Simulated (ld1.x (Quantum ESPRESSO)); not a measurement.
**A TM potential for Pa, from input to tests**

Do these settings give a usable potential? It is generated, then checked for transferability, scattering, ghosts and hardness.

Method: ld1.x (Quantum ESPRESSO) 7.5, PBE, scalar-relativistic.

### Step 1. Settings

Typed settings, in words:

- element: protactinium (Pa, Z = 91)
- type: norm-conserving Troullier–Martins (Kleinman–Bylander form)
- frozen core: [Rn]
- valence charge: 5
- reference configuration: 5f2 6d1 7s2 7p0
- partial waves: 7s (bound): rc 3.90 bohr; 7p (bound, empty): rc 4.20 bohr; 6d (bound): rc 2.85 bohr; 5f (bound): rc 1.30 bohr
- local potential: all-electron potential smoothed inside 3.22 bohr (lloc = -1)
- core correction: Bessel-smoothed model core inside 0.75 bohr

An earlier all-electron run gives the scale for the radii.

All-electron outer shells of the reference configuration (PBE, scalar-relativistic, ld1.x):

```json
{"shell": "6s", "level (eV)": "-45.67", "outermost node (bohr)": "0.80", "outermost maximum (bohr)": "1.39"}
{"shell": "6p", "level (eV)": "-22.40", "outermost node (bohr)": "0.91", "outermost maximum (bohr)": "1.65"}
{"shell": "7s", "level (eV)": "-4.16", "outermost node (bohr)": "1.79", "outermost maximum (bohr)": "3.54"}
{"shell": "6d", "level (eV)": "-2.37", "outermost node (bohr)": "1.10", "outermost maximum (bohr)": "2.46"}
{"shell": "5f", "level (eV)": "-2.35", "outermost node (bohr)": "0.45", "outermost maximum (bohr)": "1.11"}
{"shell": "7p", "level (eV)": "-1.16", "outermost node (bohr)": "2.27", "outermost maximum (bohr)": "5.02"}
```

### Step 2. Generating the potential

Pa.in reads:

```
 &input
   title='Pa', zed=91., rel=1, dft='PBE', iswitch=3,
   config='[Rn] 5f2 6d1 7s2 7p0',
   nld=4, rlderiv=4.55, eminld=-2.0, emaxld=5.0, deld=0.02
 /
 &inputp
   pseudotype=2, tm=.true., lloc=-1, rcloc=3.22,
   nlcc=.true., new_core_ps=.true., rcore=0.75,
   file_pseudopw='Pa.UPF', file_wfcaegen='ae.wfc', file_wfcncgen='nc.wfc', file_beta='beta', file_chi='chi'
 /
4
7S  1  0   2.00   0.00  3.90  3.90  0.0
7P  2  1   0.00   0.00  4.20  4.20  0.0
6D  3  2   1.00   0.00  2.85  2.85  0.0
5F  4  3   2.00   0.00  1.30  1.30  0.0
 &test
   configts(1)='5f2 6d1 7s2 7p0'
 /
```

Started as:

```sh
ld1.x < Pa.in > Pa.out
```

What the program wrote to Pa.out (without the banner and most projector matrices):

```text
     Program LD1 v.7.5
     --------------------------- All-electron run ----------------------------

     Pa
     scalar relativistic calculation

     atomic number is 91.00
     dft =PBE   lsd =0 sic =0 latt =0  beta=0.20 tr2=1.0E-14
     Exchange-correlation= PBE
                           (   1   4   3   4   0   0   0)
     mesh =1291 r(mesh) = 100.90107 a.u. xmin = -7.00 dx = 0.01250
     1 Ry =  13.60569312 eV, c = 137.03599908

     n l     nl                  e(Ry)          e(Ha)          e(eV)
     1 0     1S 1( 2.00)     -8309.3682     -4154.6841   -113054.7136
     2 0     2S 1( 2.00)     -1547.1086      -773.5543    -21049.4855
     2 1     2P 1( 6.00)     -1289.2158      -644.6079    -17540.6744
     3 0     3S 1( 2.00)      -389.0937      -194.5469     -5293.8897
     3 1     3P 1( 6.00)      -317.3391      -158.6695     -4317.6178
     4 0     4S 1( 2.00)       -98.3996       -49.1998     -1338.7954
     4 1     4P 1( 6.00)       -74.9632       -37.4816     -1019.9258
     3 2     3D 1(10.00)      -254.2546      -127.1273     -3459.3097
     5 0     5S 1( 2.00)       -21.6565       -10.8282      -294.6516
     5 1     5P 1( 6.00)       -14.4733        -7.2367      -196.9195
     4 2     4D 1(10.00)       -51.0837       -25.5419      -695.0297
     6 0     6S 1( 2.00)        -3.3570        -1.6785       -45.6739
     5 2     5D 1(10.00)        -6.8434        -3.4217       -93.1086
     4 3     4F 1(14.00)       -25.6422       -12.8211      -348.8803
     6 1     6P 1( 6.00)        -1.6463        -0.8231       -22.3986
     5 3     5F 1( 2.00)        -0.1726        -0.0863        -2.3489
     6 2     6D 1( 1.00)        -0.1739        -0.0869        -2.3655
     7 0     7S 1( 2.00)        -0.3059        -0.1529        -4.1615
     7 1     7P 1( 0.00)        -0.0856        -0.0428        -1.1643

     final scf error:  9.7E-15 reached in  32 iterations

     Etot =  -54411.832581 Ry,  -27205.916291 Ha, -740310.696359 eV

     Ekin =   63787.026326 Ry,   31893.513163 Ha,  867866.705417 eV
     Encl = -137565.747270 Ry,  -68782.873635 Ha,-1871677.341586 eV
     Eh   =   20292.241777 Ry,   10146.120889 Ha,  276090.014398 eV
     Exc  =    -925.353414 Ry,    -462.676707 Ha,  -12590.074588 eV

     normalization and overlap integrals

     s(1S/1S) =  1.000000  <r> =   0.0139  <r2> =    0.0003  r(max) =   0.0082
     s(2S/2S) =  1.000000  <r> =   0.0582  <r2> =    0.0040  r(max) =   0.0492
     s(2P/2P) =  1.000000  <r> =   0.0541  <r2> =    0.0036  r(max) =   0.0419
     s(3S/3S) =  1.000000  <r> =   0.1502  <r2> =    0.0258  r(max) =   0.1390
     s(3P/3P) =  1.000000  <r> =   0.1543  <r2> =    0.0276  r(max) =   0.1407
     s(4S/4S) =  1.000000  <r> =   0.3258  <r2> =    0.1197  r(max) =   0.3093
     s(4P/4P) =  1.000000  <r> =   0.3506  <r2> =    0.1395  r(max) =   0.3293
     s(3D/3D) =  1.000000  <r> =   0.1403  <r2> =    0.0230  r(max) =   0.1152
     s(5S/5S) =  1.000000  <r> =   0.6818  <r2> =    0.5194  r(max) =   0.6467
     s(5P/5P) =  1.000000  <r> =   0.7680  <r2> =    0.6617  r(max) =   0.7147
     s(4D/4D) =  1.000000  <r> =   0.3642  <r2> =    0.1526  r(max) =   0.3334
     s(6S/6S) =  1.000000  <r> =   1.5090  <r2> =    2.5431  r(max) =   1.3863
     s(5D/5D) =  1.000000  <r> =   0.9066  <r2> =    0.9337  r(max) =   0.8201
     s(4F/4F) =  1.000000  <r> =   0.3622  <r2> =    0.1539  r(max) =   0.2906
     s(6P/6P) =  1.000000  <r> =   1.8638  <r2> =    3.9117  r(max) =   1.6514
     s(5F/5F) =  1.000000  <r> =   1.6147  <r2> =    3.3747  r(max) =   1.1070
     s(6D/6D) =  1.000000  <r> =   3.3389  <r2> =   13.3847  r(max) =   2.4636
     s(7S/7S) =  1.000000  <r> =   4.1363  <r2> =   19.3408  r(max) =   3.5400
     s(7P/7P) =  1.000000  <r> =   6.1627  <r2> =   43.6164  r(max) =   5.0236

     ------------------------ End of All-electron run ------------------------

     --------------------- Generating NC pseudopotential ---------------------

      Generating local potential from pseudized AE potential:
      Matching radius rcloc =   3.2200

      Local pseudo, rcloc= 3.203 Estimated cut-off energy=     2.41 Ry

      Computing core charge for nlcc:

       r > 0.75 : true rho core
      Core charge pseudized with two Bessel functions
      Integrated core pseudo-charge :  36.99

      Wfc   7S  rcut= 3.912  Using Troullier-Martins method

      Wfc   7P  rcut= 4.217  Using Troullier-Martins method

      Wfc   6D  rcut= 2.827  Using Troullier-Martins method

      Wfc   5F  rcut= 1.302  Using Troullier-Martins method

     ------------------- End of pseudopotential generation -------------------

     [... the all-electron block is printed once more ...]


     Computing logarithmic derivative in   4.57410
     Computing logarithmic derivative in   4.57410
     Computing the partial wave expansion
     R is outside the sphere for l=    0 j= 0.00
     R is outside the sphere for l=    1 j= 0.00
     R is outside the sphere for l=    2 j= 0.00
     R is outside the sphere for l=    3 j= 0.00

     ---------------------- Testing the pseudopotential ----------------------

     Pa
     scalar relativistic calculation

     atomic number is 91.00   valence charge is  5.00
     dft =PBE   lsd =0 sic =0 latt =0  beta=0.20 tr2=1.0E-14
     mesh =1291 r(mesh) = 100.90107 xmin = -7.00 dx = 0.01250

     n l     nl             e AE (Ry)        e PS (Ry)    De AE-PS (Ry)
     4 3     5F   1( 2.00)       -0.17264       -0.17256       -0.00009
     3 2     6D   1( 1.00)       -0.17386       -0.17386       -0.00000
     1 0     7S   1( 2.00)       -0.30586       -0.30586        0.00000
     2 1     7P   1( 0.00)       -0.08557       -0.08557       -0.00000

     eps = 4.3E-15  iter =  5

     Etot =  -54411.832581 Ry,  -27205.916291 Ha, -740310.696359 eV
     Etotps =  -103.707220 Ry,     -51.853610 Ha,   -1411.008612 eV

     Ekin =      21.151607 Ry,      10.575803 Ha,     287.782268 eV
     Encl =     -19.820003 Ry,      -9.910002 Ha,    -269.664881 eV
     Ehrt =       7.855722 Ry,       3.927861 Ha,     106.882537 eV
     Ecxc =     -99.879492 Ry,     -49.939746 Ha,   -1358.929724 eV
     (Ecc =     -94.969531 Ry,     -47.484766 Ha,   -1292.126300 eV)
     Epseu=     -13.015053 Ry,      -6.507526 Ha,    -177.078813 eV

     ---------------------- End of pseudopotential test ----------------------
```

It took 1.9 s on 1 thread of Neoverse-V2, shared host. This counts the later configuration tests of the new file too.

All-electron and pseudo partial waves u(r) = r·R(r), from the program's wave files:

| r (bohr) | 6d AE | 6d PS | 5f AE | 5f PS |
| --- | --- | --- | --- | --- |
| 0.210 | 0.1135 | 0.0019 | -0.3860 | 0.0170 |
| 0.420 | 0.0040 | 0.0143 | -0.0790 | 0.1877 |
| 0.630 | -0.2439 | 0.0457 | 0.4417 | 0.5146 |
| 0.840 | -0.2208 | 0.0999 | 0.7354 | 0.7547 |
| 1.050 | -0.0496 | 0.1757 | 0.8297 | 0.8320 |
| 1.260 | 0.1461 | 0.2662 | 0.8165 | 0.8165 |
| 1.470 | 0.3124 | 0.3607 | 0.7558 | 0.7558 |
| 1.680 | 0.4351 | 0.4472 | 0.6777 | 0.6777 |
| 1.890 | 0.5162 | 0.5160 | 0.5972 | 0.5972 |
| 2.100 | 0.5634 | 0.5616 | 0.5213 | 0.5213 |
| 2.310 | 0.5852 | 0.5845 | 0.4530 | 0.4530 |
| 2.520 | 0.5890 | 0.5889 | 0.3933 | 0.3933 |
| 2.730 | 0.5805 | 0.5805 | 0.3418 | 0.3418 |
| 2.940 | 0.5640 | 0.5640 | 0.2977 | 0.2977 |
| 3.150 | 0.5424 | 0.5424 | 0.2601 | 0.2601 |
| 3.360 | 0.5179 | 0.5179 | 0.2280 | 0.2280 |
| 3.570 | 0.4915 | 0.4915 | 0.2005 | 0.2005 |
| 3.780 | 0.4644 | 0.4644 | 0.1768 | 0.1768 |
| 3.990 | 0.4369 | 0.4369 | 0.1563 | 0.1563 |
| 4.200 | 0.4097 | 0.4097 | 0.1385 | 0.1385 |
| 4.410 | 0.3830 | 0.3830 | 0.1229 | 0.1229 |
| 4.620 | 0.3569 | 0.3569 | 0.1092 | 0.1092 |
| 4.830 | 0.3319 | 0.3319 | 0.0972 | 0.0972 |
| 5.040 | 0.3079 | 0.3079 | 0.0866 | 0.0866 |
| 5.250 | 0.2851 | 0.2851 | 0.0772 | 0.0772 |
| 5.460 | 0.2636 | 0.2636 | 0.0689 | 0.0689 |

### Step 3. Testing the new file in other configurations

Pa.test.in reads:

```
 &input
   title='Pa', zed=91., rel=1, dft='PBE', iswitch=2,
   config='[Rn] 5f2 6d1 7s2 7p0'
 /
 &test
   file_pseudo='Pa.UPF', nconf=8,
   configts(1)='5f2 6d1 7s2 7p0',
   configts(2)='5f2 6d1 7s1 7p0',
   configts(3)='5f2 6d1 7s0 7p0',
   configts(4)='5f2 6d0 7s0 7p0',
   configts(5)='5f2 6d1 7s1 7p1',
   configts(6)='5f1 6d0 7s0 7p0',
   configts(7)='5f2 6d1.5 7s1.5 7p0',
   configts(8)='5f3 6d0 7s1 7p0'
 /
```

Started as:

```sh
ld1.x < Pa.test.in > Pa.test.out
```

Pa.test.out, the pseudopotential blocks, each with the warnings that came before it:

```text
     ---------------------- Testing the pseudopotential ----------------------

     Pa
     scalar relativistic calculation

     atomic number is 91.00   valence charge is  5.00
     dft =PBE   lsd =0 sic =0 latt =0  beta=0.20 tr2=1.0E-14
     mesh =1291 r(mesh) = 100.90107 xmin = -7.00 dx = 0.01250

     n l     nl             e AE (Ry)        e PS (Ry)    De AE-PS (Ry)
     4 3     5F   1( 2.00)       -0.17264       -0.17256       -0.00009
     3 2     6D   1( 1.00)       -0.17386       -0.17386       -0.00000
     1 0     7S   1( 2.00)       -0.30586       -0.30586        0.00000
     2 1     7P   1( 0.00)       -0.08557       -0.08557       -0.00000

     eps = 7.4E-15  iter =  5

     Etot =  -54411.832581 Ry,  -27205.916291 Ha, -740310.696359 eV
     Etotps =  -103.707220 Ry,     -51.853610 Ha,   -1411.008610 eV

     Ekin =      21.151607 Ry,      10.575804 Ha,     287.782279 eV
     Encl =     -19.820003 Ry,      -9.910002 Ha,    -269.664882 eV
     Ehrt =       7.855722 Ry,       3.927861 Ha,     106.882538 eV
     Ecxc =     -99.879493 Ry,     -49.939746 Ha,   -1358.929725 eV
     (Ecc =     -94.969531 Ry,     -47.484766 Ha,   -1292.126300 eV)
     Epseu=     -13.015053 Ry,      -6.507527 Ha,    -177.078820 eV

     ---------------------- End of pseudopotential test ----------------------

     ---------------------- Testing the pseudopotential ----------------------

     Pa
     [...]
     n l     nl             e AE (Ry)        e PS (Ry)    De AE-PS (Ry)
     4 3     5F   1( 2.00)       -0.60702       -0.60579       -0.00123
     3 2     6D   1( 1.00)       -0.57425       -0.57587        0.00162
     1 0     7S   1( 1.00)       -0.67047       -0.67233        0.00186
     2 1     7P   1( 0.00)       -0.38894       -0.40729        0.01835  !

     eps = 2.1E-15  iter =  7

     Etot =  -54411.348346 Ry,  -27205.674173 Ha, -740304.108003 eV
     Etotps =  -103.221987 Ry,     -51.610993 Ha,   -1404.406679 eV
     dEtot_ae =       0.484235 Ry
     dEtot_ps =       0.485233 Ry,   Delta E=      -0.000998 Ry

     [...]
     ---------------------- End of pseudopotential test ----------------------

     Warning: n=1, l=0 expected 0 nodes, found 1
     Warning: n=2, l=1 expected 0 nodes, found 1
     ---------------------- Testing the pseudopotential ----------------------

     Pa
     [...]
     n l     nl             e AE (Ry)        e PS (Ry)    De AE-PS (Ry)
     4 3     5F   1( 2.00)       -1.10799       -1.10905        0.00106
     3 2     6D   1( 1.00)       -1.02887       -1.03559        0.00672  !
     1 0     7S   1( 0.00)       -1.07505       -1.10165        0.02660  !
     2 1     7P   1( 0.00)       -0.73429       -0.89976        0.16547  !

     eps = 8.7E-17  iter =  7

     Etot =  -54410.479229 Ry,  -27205.239614 Ha, -740292.283059 eV
     Etotps =  -102.348539 Ry,     -51.174269 Ha,   -1392.522810 eV
     dEtot_ae =       1.353353 Ry
     dEtot_ps =       1.358681 Ry,   Delta E=      -0.005329 Ry

     [...]
     ---------------------- End of pseudopotential test ----------------------

     ---------------------- Testing the pseudopotential ----------------------

     Pa
     [...]
     n l     nl             e AE (Ry)        e PS (Ry)    De AE-PS (Ry)
     4 3     5F   1( 2.00)       -1.78363       -1.82640        0.04277  !
     3 2     6D   1( 0.00)       -1.61067       -1.64051        0.02984  !
     1 0     7S   1( 0.00)       -1.57433       -1.57433        0.00000
     2 1     7P   1( 0.00)       -1.15509       -1.15509        0.00000

     eps = 6.9E-16  iter =  5

     Etot =  -54409.164568 Ry,  -27204.582284 Ha, -740274.396186 eV
     Etotps =  -101.016719 Ry,     -50.508360 Ha,   -1374.402482 eV
     dEtot_ae =       2.668014 Ry
     dEtot_ps =       2.690501 Ry,   Delta E=      -0.022487 Ry

     [...]
     ---------------------- End of pseudopotential test ----------------------

     BEWARE! Errors in PS-KS equations
     ---------------------- Testing the pseudopotential ----------------------

     Pa
     [...]
     n l     nl             e AE (Ry)        e PS (Ry)    De AE-PS (Ry)
     4 3     5F   1( 2.00)       -0.26910       -0.26363       -0.00546  !
     3 2     6D   1( 1.00)       -0.24932       -0.24667       -0.00265
     1 0     7S   1( 1.00)       -0.36563       -0.36355       -0.00208
     2 1     7P   1( 1.00)       -0.13156       -0.12991       -0.00165

     eps = 2.9E-15  iter = 13

     Etot =  -54411.605418 Ry,  -27205.802709 Ha, -740307.605648 eV
     Etotps =  -103.479790 Ry,     -51.739895 Ha,   -1407.914273 eV
     dEtot_ae =       0.227163 Ry
     dEtot_ps =       0.227430 Ry,   Delta E=      -0.000267 Ry

     [...]
     ---------------------- End of pseudopotential test ----------------------

     Warning: n=4, l=3 expected 0 nodes, found 1
     ---------------------- Testing the pseudopotential ----------------------

     Pa
     [...]
     n l     nl             e AE (Ry)        e PS (Ry)    De AE-PS (Ry)
     4 3     5F   1( 1.00)       -2.79094       -3.00273        0.21179  !
     3 2     6D   1( 0.00)       -2.36312       -2.46051        0.09739  !
     1 0     7S   1( 0.00)       -2.19348       -2.19348        0.00000
     2 1     7P   1( 0.00)       -1.68686       -1.68686        0.00000

     eps = 1.7E-17  iter =  5

     Etot =  -54406.883041 Ry,  -27203.441521 Ha, -740243.354437 eV
     Etotps =   -98.614930 Ry,     -49.307465 Ha,   -1341.724479 eV
     dEtot_ae =       4.949540 Ry
     dEtot_ps =       5.092290 Ry,   Delta E=      -0.142750 Ry

     [...]
     ---------------------- End of pseudopotential test ----------------------

     BEWARE! Errors in PS-KS equations
     ---------------------- Testing the pseudopotential ----------------------

     Pa
     [...]
     n l     nl             e AE (Ry)        e PS (Ry)    De AE-PS (Ry)
     4 3     5F   1( 2.00)       -0.14272       -0.13609       -0.00663  !
     3 2     6D   1( 1.50)       -0.15634       -0.15543       -0.00092
     1 0     7S   1( 1.50)       -0.29334       -0.29380        0.00046
     2 1     7P   1( 0.00)       -0.08047       -0.08129        0.00081

     eps = 8.5E-15  iter =  9

     Etot =  -54411.765382 Ry,  -27205.882691 Ha, -740309.782067 eV
     Etotps =  -103.639575 Ry,     -51.819787 Ha,   -1410.088249 eV
     dEtot_ae =       0.067199 Ry
     dEtot_ps =       0.067645 Ry,   Delta E=      -0.000446 Ry

     [...]
     ---------------------- End of pseudopotential test ----------------------

     ---------------------- Testing the pseudopotential ----------------------

     Pa
     [...]
     n l     nl             e AE (Ry)        e PS (Ry)    De AE-PS (Ry)
     4 3     5F   1( 3.00)       -0.42301       -0.37182       -0.05119  !
     3 2     6D   1( 0.00)       -0.50770       -0.50415       -0.00355
     1 0     7S   1( 1.00)       -0.63026       -0.63589        0.00563  !
     2 1     7P   1( 0.00)       -0.36827       -0.37594        0.00767  !

     eps = 1.7E-16  iter = 10

     Etot =  -54411.322640 Ry,  -27205.661320 Ha, -740303.758251 eV
     Etotps =  -103.164686 Ry,     -51.582343 Ha,   -1403.627056 eV
     dEtot_ae =       0.509942 Ry
     dEtot_ps =       0.542534 Ry,   Delta E=      -0.032593 Ry

     [...]
     ---------------------- End of pseudopotential test ----------------------
```

2 tests gave no usable energy difference (5f2 6d1 7s1 7p1; 5f2 6d1.5 7s1.5 7p0).

The tests as a table, with energies relative to 5f2 6d1 7s2 7p0. A star marks tests that logged a warning.

```tsv
valence configuration	charge	ΔE all-electron (eV)	error AE − PS (meV)
5f2 6d1 7s1 7p0	+1	6.588	-14
5f2 6d1 7s0 7p0 *	+2	18.413	-73
5f2 6d0 7s0 7p0	+3	36.300	-306
5f1 6d0 7s0 7p0 *	+4	67.342	-1942
5f3 6d0 7s1 7p0	+1	6.938	-443
```

### Step 4. Does it scatter like the atom?

Taken from the files of the generation run. The phase is arctan(r·u′/u) with u = r·R, unwrapped, with energies in Ry. A pole is an energy at which the radial function vanishes at the test radius. The pseudo phase is shifted by a multiple of π to meet the all-electron one at the reference energy. Levels narrower than the energy grid can be missing from the poles. The last column is the largest difference on the grid between −1 and +1 Ry.

| channel | radius (bohr) | reference (Ry) | poles AE | poles PS | window around the reference with phases within 0.05 rad (Ry) | largest difference near zero (rad) |
| --- | --- | --- | --- | --- | --- | --- |
| s | 4.57 | -0.31 | 0.17, 3.07 | -1.01, 0.17, 2.53 | -1.0 to 1.0 | 0.018 |
| p | 4.57 | -0.09 | -1.64, 0.91, 4.11 | 0.05, 1.01, 3.61 | -1.6 to 0.0 | 3.116 |
| d | 4.57 | -0.17 | 0.01, 2.17 | 0.01, 2.11 | below 0.8 | 0.063 |
| f | 4.57 | -0.17 | -0.15, 1.55, 4.19 | -0.15, 1.67, 4.79 | below 0.5 | 0.137 |

Phases (rad) along the scan:

| E (Ry) | p AE | p PS | s AE | s PS |
| --- | --- | --- | --- | --- |
| -2.00 | 1.396 | -1.739 | 1.394 | 4.535 |
| -1.52 | -1.743 | -1.770 | 1.355 | 4.495 |
| -1.04 | -1.813 | -1.823 | 1.271 | 4.365 |
| -0.56 | -1.942 | -1.954 | 0.825 | 0.829 |
| -0.08 | -2.760 | -2.760 | -1.407 | -1.406 |
| 0.40 | -4.486 | -7.574 | -1.652 | -1.653 |
| 0.88 | -4.705 | -7.821 | -1.823 | -1.841 |
| 1.36 | -4.814 | -7.934 | -2.630 | -3.212 |
| 1.84 | -4.976 | -8.100 | -4.395 | -4.520 |
| 2.32 | -6.151 | -9.871 | -4.606 | -4.674 |
| 2.80 | -7.596 | -10.836 | -4.683 | -4.759 |
| 3.28 | -7.757 | -10.953 | -4.733 | -4.886 |
| 3.76 | -7.822 | -11.012 | -4.781 | -6.372 |
| 4.24 | -7.864 | -11.069 | -4.852 | -7.686 |
| 4.72 | -7.904 | -11.169 | -5.059 | -7.795 |

### Step 5. Cutoff and ghost test in a Bessel basis

This step uses the generator's waves and projectors in a separate script. Basis: spherical Bessel functions vanishing at 20 bohr, q² up to the cutoff; potential fixed at the reference.

All-electron valence levels (Ry): 7s -0.3059, 7p -0.0856, 6d -0.1739, 5f -0.1726. The lowest levels of each channel (Ry) by cutoff; the last column sums, over occupied levels, occupation times the distance from the level at 400 Ry. A positive value at high cutoff is not a bound level.

| cutoff (Ry) | s #1 | s #2 | p #1 | d #1 | f #1 | Σ f·Δε (mRy) |
| --- | --- | --- | --- | --- | --- | --- |
| 8 | -0.9816 | -0.3057 | -0.0855 | -0.1718 | 0.0921 | 532.0 |
| 18 | -1.0145 | -0.3059 | -0.0855 | -0.1738 | 0.0921 | 529.5 |
| 40 | -1.0146 | -0.3059 | -0.0855 | -0.1739 | 0.0917 | 528.6 |
| 60 | -1.0146 | -0.3059 | -0.0855 | -0.1739 | 0.0107 | 366.5 |
| 110 | -1.0146 | -0.3059 | -0.0855 | -0.1739 | -0.1706 | 4.0 |
| 140 | -1.0146 | -0.3059 | -0.0855 | -0.1739 | -0.1725 | 0.1 |
| 180 | -1.0146 | -0.3059 | -0.0855 | -0.1739 | -0.1726 | 0.1 |
| 400 | -1.0146 | -0.3059 | -0.0855 | -0.1739 | -0.1726 | 0.0 |

The sum stays within 10 mRy from 110 Ry and within 1 mRy from 140 Ry. The sum leaves out empty levels, which can need more. Ghost test: ghost state, bound below the all-electron valence or empty levels of the same l: s at -13.8 eV.

### Step 6. Outcome

| quantity | value |
| --- | --- |
| cutoffs for 10 and 1 mRy, occupied levels | 110 Ry and 140 Ry |
| bound ghosts | s at -13.80 eV |
| largest test error (AE − PS) | -1942 meV, for 5f1 6d0 7s0 7p0 (one of 4 tests with a warning) (2 tests unsolved) |
| largest phase difference near zero energy, channels read | 3.116 rad |

**Reading.** It has a bound ghost (s), a state that the atom doesn't have, and that rules the file out. By total energies transferability is poor: the largest error is 1942 meV on 67.3 eV, for 5f1 6d0 7s0 7p0. That test lies far up in energy; among those under 40 eV, nearer to bonding, the largest error is 443 meV. Of the tests 2 gave no usable energy difference, which is a warning in itself. It counts as hard, with 110 Ry needed at the looser tolerance. The slowest occupied level is 5f: taken alone it needs 120 Ry to come within 1 mRy, against 10 Ry for 6d. Near zero energy the largest phase difference among the channels read is 3.12 rad, in the p channel. A step near π is an extra or missing state, not a misfit of shape. The pseudo curves have poles with no partner nearby in the atom's: s at -1.01 Ry, p at 0.05 Ry. At positive energy that is a spurious or a displaced resonance. All of this concerns the isolated atom, not yet a solid.
